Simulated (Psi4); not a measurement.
# SVWN5/6-31G(d) (spherical functions) run of AlSiNH6O (SMILES O[SiH2][NH][AlH2])

What is the energy change on altering one bond length of AlSiNH6O at SVWN5/6-31G* (spherical functions)? 

The results are computed with Psi4 1.11.

1 further run of the same task is left out (set aside as unsound or not needed).

## Step 1: Starting point

AlSiNH6O: 10 atoms, total charge 0, spin state singlet. SMILES: `O[SiH2][NH][AlH2]`. The shape is that of a PBE0-D4/def2-TZVP optimisation. This is one conformer, not always the lowest.

Bond lengths: O1–Si2 1.650 Å, Si2–N3 1.711 Å, N3–Al4 1.785 Å, O1–H5 0.958 Å, Si2–H6 1.486 Å, Si2–H7 1.491 Å, N3–H8 1.013 Å, Al4–H9 1.580 Å, Al4–H10 1.583 Å. Some angles: O1–Si2–N3 109.6°, Si2–N3–Al4 128.8°, O1–Si2–H6 111.3°, O1–Si2–H7 107.7°, N3–Si2–H6 106.5°, N3–Si2–H7 112.1°, Si2–O1–H5 117.1°, Si2–N3–H8 114.7°, Al4–N3–H8 116.5°, N3–Al4–H9 118.3°.

## Step 2: Energy and forces at SVWN5/6-31G(d) (spherical functions)

The input, alh6nosi.xyz:

```xyz
10
AlH6NOSi
O     -1.817400    -0.693800    -1.056500
Si    -0.576600     0.373900    -0.851600
N      0.693300    -0.382300     0.009600
Al     1.233300    -0.094800     1.686300
H     -2.399800    -0.547900    -1.803100
H     -1.000200     1.543800    -0.039500
H     -0.142800     0.831300    -2.203200
H      1.159400    -1.127800    -0.493000
H      0.508400     1.030600     2.525200
H      2.425400    -0.984200     2.228700
```

The input, alh6nosi.py:

```python
import psi4

psi4.set_memory(2200000000)
psi4.set_num_threads(1)
psi4.set_output_file('run.log', False)

with open('alh6nosi.xyz') as f:
    atoms = ''.join(f.readlines()[2:])
molecule = psi4.geometry('0 1\n' + atoms + 'symmetry c1\nno_reorient\nno_com')

psi4.set_options({
    'basis': '6-31G*',
    'puream': True,
    'e_convergence': 1e-09,
    'd_convergence': 1e-08,
    'scf_type': 'pk',
    'dft_radial_points': 99,
    'dft_spherical_points': 590,
})

e, wfn = psi4.gradient("scf", dft_functional={"name": "SVWN5", "x_functionals": {"LDA_X": {}}, "c_functionals": {"LDA_C_VWN": {}}}, molecule=molecule, return_wfn=True)
psi4.oeprop(wfn, "LOWDIN_CHARGES", "DIPOLE", "MAYER_INDICES")
print('gradient / Eh bohr^-1')
print(e.np.round(6))
print(f'energy = {wfn.energy():.10f} Eh')
```

Launch:

```sh
$ python alh6nosi.py
```

run.log:

```text
[...]
  Running in c1 symmetry.
[...]
  Nuclear repulsion =  207.762866418243419
[...]
  Multiplicity = 1
[...]
  Nalpha       = 24
  Nbeta        = 24
[...]
    Number of basis functions: 76
[...]
   @RKS iter   1:  -661.70390319787577    4.78312e-02   1.51837e-02 ADIIS/DIIS
[...]
   @RKS iter  12:  -662.29476517713704   -1.28466e-11   7.08978e-09 DIIS
[...]
    Orbital Energies [Eh]
    ---------------------
    Doubly Occupied:
       1A    -65.120215     2A    -55.091291     3A    -18.604046
       4A    -13.842857     5A     -5.028983     6A     -3.892721
       7A     -3.470994     8A     -3.469971     9A     -3.468823
      10A     -2.527522    11A     -2.520781    12A     -2.519791
      13A     -0.904561    14A     -0.749281    15A     -0.506748
      16A     -0.435753    17A     -0.408084    18A     -0.366709
      19A     -0.322555    20A     -0.305152    21A     -0.284564
      22A     -0.262010    23A     -0.256100    24A     -0.240303
[...]
  @RKS Final Energy:  -662.29476517713704
   => Energetics <=
    Nuclear Repulsion Energy =            207.7628664182434193
    One-Electron Energy =               -1334.0956202721374666
    Two-Electron Energy =                 518.1480149985413846
    DFT Exchange-Correlation Energy =     -54.1100263217844031
    Empirical Dispersion Energy =           0.0000000000000000
    VV10 Nonlocal Energy =                  0.0000000000000000
    Total Energy =                       -662.2947651771370374
[...]
  -Total Gradient:
     Atom            X                  Y                   Z
    ------   -----------------  -----------------  -----------------
       1       -0.006188345811     0.007944152740    -0.013173008479
       2        0.003502817871    -0.001611765070    -0.000182451137
       3        0.001989919428    -0.005111050603    -0.004181013585
       4        0.001235070952    -0.000996847199    -0.000493513413
       5        0.010152915318    -0.002607213964     0.013554230195
       6       -0.000496762390    -0.004520935939    -0.004012655935
       7       -0.002916758874    -0.001944017889     0.005169300002
       8       -0.006216641240     0.009390282690     0.006007718713
       9        0.002518937413    -0.003514528884    -0.001842670275
      10       -0.003580729112     0.002977563973    -0.000845730772
[...]
 Multipole Moments:
 ------------------------------------------------------------------------------------
     Multipole            Electronic (a.u.)      Nuclear  (a.u.)        Total (a.u.)
 ------------------------------------------------------------------------------------
 L = 1.  Multiply by 2.5417464519 to convert [e a0] to [Debye]
 Dipole X            :          2.1902413           -2.2208061           -0.0305648
 Dipole Y            :          6.4796760           -6.5734123           -0.0937363
 Dipole Z            :         -4.1179958            3.4578209           -0.6601749
 Magnitude           :                                                    0.6674965
[...]
```

On the terminal:

```text
gradient / Eh bohr^-1
[[-0.006188  0.007944 -0.013173]
 [ 0.003503 -0.001612 -0.000182]
 [ 0.00199  -0.005111 -0.004181]
 [ 0.001235 -0.000997 -0.000494]
 [ 0.010153 -0.002607  0.013554]
 [-0.000497 -0.004521 -0.004013]
 [-0.002917 -0.001944  0.005169]
 [-0.006217  0.00939   0.006008]
 [ 0.002519 -0.003515 -0.001843]
 [-0.003581  0.002978 -0.000846]]
energy = -662.2947651771 Eh
```

Run time: 11 s. Hardware: 1 thread of Intel Xeon 6975P-C (Granite Rapids), shared host; peak memory 0.56 GiB.

## Step 3: The distorted shape

The input, alh6nosi.dat:

```
memory 2200 mb

molecule system {
  O
  Si 1 R2
  N 2 R3 1 A3
  Al 3 R4 2 A4 1 D4
  H 1 R5 2 A5 3 D5
  H 2 R6 1 A6 5 D6
  H 2 R7 6 A7 3 D7
  H 3 R8 2 A8 6 D8
  H 4 R9 3 A9 8 D9
  H 4 R10 9 A10 3 D10

  R2 = 1.649713
  R3 = 1.710599
  A3 = 109.55935
  R4 = 1.784819
  A4 = 128.78127
  D4 = -108.97112
  R5 = 0.958065
  A5 = 117.09347
  D5 = -154.70439
  R6 = 1.485803
  A6 = 111.28787
  D6 = 87.74533
  R7 = 1.491382
  A7 = 109.68107
  D7 = -121.50782
  R8 = 1.3166
  A8 = 114.66012
  D8 = -172.29271
  R9 = 1.579797
  A9 = 118.34447
  D9 = -178.30511
  R10 = 1.58314
  A10 = 124.3184
  D10 = 179.37586
  symmetry c1
  no_reorient
  no_com
}

set {
  basis 6-31G*
  reference rks
  puream true
  e_convergence 1e-09
  d_convergence 1e-08
  scf_type pk
  dft_radial_points 99
  dft_spherical_points 590
}

result, w = gradient("scf", dft_functional={"name": "SVWN5", "x_functionals": {"LDA_X": {}}, "c_functionals": {"LDA_C_VWN": {}}}, return_wfn=True)
print_variables()
```

Launch:

```sh
$ psi4 -n 1 alh6nosi.dat alh6nosi.out
```

alh6nosi.out, shortened:

```text
[...]
  Running in c1 symmetry.
[...]
  Nuclear repulsion =  206.269179366413624
[...]
  Multiplicity = 1
[...]
  Nalpha       = 24
  Nbeta        = 24
[...]
    Number of basis functions: 76
[...]
   @RKS iter   1:  -661.62935489999313    1.60103e-02   1.53265e-02 DIIS/ADIIS
[...]
   @RKS iter  13:  -662.25874021195682   -1.13687e-12   1.44877e-09 DIIS
[...]
  @RKS Final Energy:  -662.25874021195682
   => Energetics <=
    Nuclear Repulsion Energy =            206.2691793664136242
    One-Electron Energy =               -1331.2421395957919685
    Two-Electron Energy =                 516.7247511213452071
    DFT Exchange-Correlation Energy =     -54.0105311039237463
    Empirical Dispersion Energy =           0.0000000000000000
    VV10 Nonlocal Energy =                  0.0000000000000000
    Total Energy =                       -662.2587402119568196
[...]
 Multipole Moments:
 ------------------------------------------------------------------------------------
     Multipole            Electronic (a.u.)      Nuclear  (a.u.)        Total (a.u.)
 ------------------------------------------------------------------------------------
 L = 1.  Multiply by 2.5417464519 to convert [e a0] to [Debye]
 Dipole X            :         -0.4361645            1.0582304            0.6220658
 Dipole Y            :         -1.5325079            1.8034727            0.2709647
 Dipole Z            :         -0.2723900            0.0933143           -0.1790757
 Magnitude           :                                                    0.7017520
[...]
  -Total Gradient:
     Atom            X                  Y                   Z
    ------   -----------------  -----------------  -----------------
       1        0.006838436326     0.014531503959    -0.001173040353
       2       -0.004562241932    -0.000406853315     0.003867787116
       3       -0.079116069281     0.050410975808     0.015887184515
       4       -0.002281206498     0.002075805876     0.000646571057
       5       -0.006815651265    -0.013796252005     0.007677638247
       6        0.005323985775     0.000058881447    -0.004251528280
       7       -0.004589702061    -0.002989021206    -0.002756897440
       8        0.082676494781    -0.050874654189    -0.018369687270
       9        0.003622062103    -0.003418861406    -0.000421716557
      10       -0.001080320969     0.004408966585    -0.001099550861
[...]
```

It took 11 s on 1 thread of Intel Xeon 6975P-C (Granite Rapids), shared host; peak memory 0.56 GiB.

## Step 4: Outcome

Level: SVWN5/6-31G* (spherical functions).

```
                                                         quantity          value
                                        first shape: total energy  -662.29477 Eh
                                       first shape: dipole moment         1.70 D
                                         first shape: HOMO energy       -6.54 eV
                                         first shape: LUMO energy       -1.72 eV
                                       first shape: HOMO–LUMO gap        4.82 eV
                            first shape: largest force on an atom     0.881 eV/Å
                                    distorted shape: total energy  -662.25874 Eh
                                   distorted shape: dipole moment         1.78 D
                                     distorted shape: HOMO energy       -6.47 eV
                                     distorted shape: LUMO energy       -1.68 eV
                                   distorted shape: HOMO–LUMO gap        4.79 eV
                        distorted shape: largest force on an atom     5.080 eV/Å
energy change with the N3–H8 bond stretched from 1.013 to 1.317 Å       0.980 eV
```

**Reading.** With the N3–H8 bond stretched from 1.013 to 1.317 Å the energy rises by 0.98 eV (94.6 kJ/mol). The first shape isn't relaxed at this level, so the change isn't measured from a minimum. The largest force (first shape) is 0.88 eV/Å: the shape isn't a stationary point for this species at this level.
